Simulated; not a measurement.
# GeS (germanium sulfide) at B2PLYP/STO-3G

Aim: the electronic atomisation energy of GeS (germanium sulfide) at B2PLYP/STO-3G, from 3 runs. 

The calculation is run with an electronic-structure code.

58 further runs of the same task are left out: 29 that didn't finish, 29 set aside as unsound or not needed.

## (1) The structure to begin with

GeS has 2 atoms, charge 0, and is taken as a singlet. SMILES: `[S+]#[Ge-]`. The bond length is the measured one.

Bond lengths: S1–Ge2 2.012 Å.

## (2) A single-point energy at B2PLYP/STO-3G

File run.yaml:

```yaml
crystal:
  periodic: [false, false, false]
  atoms:
    - {symbol: S, position_ang: [0.000000, 0.000000, 0.000000]}
    - {symbol: Ge, position_ang: [0.000000, 0.000000, 2.012086]}
basis:
  gaussian:
    orbitals: STO-3G
hamiltonian:
  xc: {name: B2PLYP}
correlation:
  frozen_orbitals: {Ge: 9, S: 5}
accuracy: high
```

Command:

```console
$ dft run run.yaml --threads 1 --pin off --max-ram 2610MiB --events-out events.jsonl --progress --plain --runs-dir runs
```

Output:

```text
Warning: RAYON_NUM_THREADS=1 ignored (pool sized by the plan → 1); use --threads N
Functional definition: B2PLYP
  name "B2PLYP"
  parameter a = 0.53
  parameter c = 0.27
  exchange = (1 - a)*b88_x + a*exact_x
  correlation = (1 - c)*lyp_c + c*(mp2_os + mp2_ss)
374 factors; integrals over basis functions are off by at most 1.1e-8 eV
mean field evaluation 1: about -66565.3892 eV, gradient 1.9e1 eV
mean field evaluation 2: about -66565.3917 eV, gradient 1.9e1 eV
mean field evaluation 4: about -66567.2796 eV, gradient 3.4e0 eV
mean field evaluation 8: about -66567.3256 eV, gradient 1.5e-2 eV
mean field evaluation 16: about -66567.3256 eV, gradient 4.3e-8 eV
mean field -66567.32561246 eV, -2446.3040953039 hartree, gradient 2.3e-9 eV, S^2 0.000000; 0 other end points of the search recorded, 0 dependent functions left out
14 core orbitals not correlated: weight in the atoms' cores, before any rotation towards them, 1.000 or more for the frozen orbitals, at most 0.000 for the correlated occupied ones
reference -66567.32562780 eV, -2446.3040958677 hartree; 10, 10 occupied and 3, 3 virtual orbitals, 374 factors
second order -4.02651118 eV of doubles, -0.00000000 eV of singles
Total energy: -66568.41278582 eV, -2446.3440481879 hartree
```

Wall time 1.5 s (1 thread of Arm Neoverse V1, shared host); peak memory 0.092 GiB.

## (3) The Ge atom, same level

File job.yaml:

```yaml
basis:
  gaussian:
    orbitals: STO-3G
crystal:
  periodic: [false, false, false]
  atoms:
    - {symbol: Ge, position_ang: [0.000000, 0.000000, 0.000000]}
total_charge: 0
magnetization:
  spin_polarized: true
  initial_magnetization: 2
hamiltonian:
  xc: {name: B2PLYP}
correlation:
  frozen_orbitals: {Ge: 9}
accuracy: high
```

Run the same way, it converges to -2052.54956 Eh (log not shown).

## (4) The S atom at the same level

File molecule.yaml:

```yaml
crystal:
  periodic: [false, false, false]
  atoms:
    - {symbol: S, position_ang: [0.000000, 0.000000, 0.000000]}
basis:
  gaussian:
    orbitals: STO-3G
magnetization:
  spin_polarized: true
  initial_magnetization: 2
hamiltonian:
  xc: {name: B2PLYP}
correlation:
  frozen_orbitals: {S: 5}
accuracy: high
```

Run the same way, it converges to -393.52933 Eh (log not shown).

## (5) Outcome

Level: B2PLYP/STO-3G, 14 core orbitals frozen.

| quantity | value |
| --- | --- |
| molecule: total energy | -2446.34405 Eh |
| Ge atom: total energy | -2052.54956 Eh |
| Ge atom: ⟨S²⟩ | 2.000 |
| S atom: total energy | -393.52933 Eh |
| S atom: ⟨S²⟩ | 2.000 |
| electronic atomisation energy | 7.215 eV |

In words: Taking the molecule apart into free atoms costs 7.22 eV (166 kcal/mol), before zero-point energy and without spin-orbit coupling. In a minimal basis such a difference can be off by several eV, whatever the method.
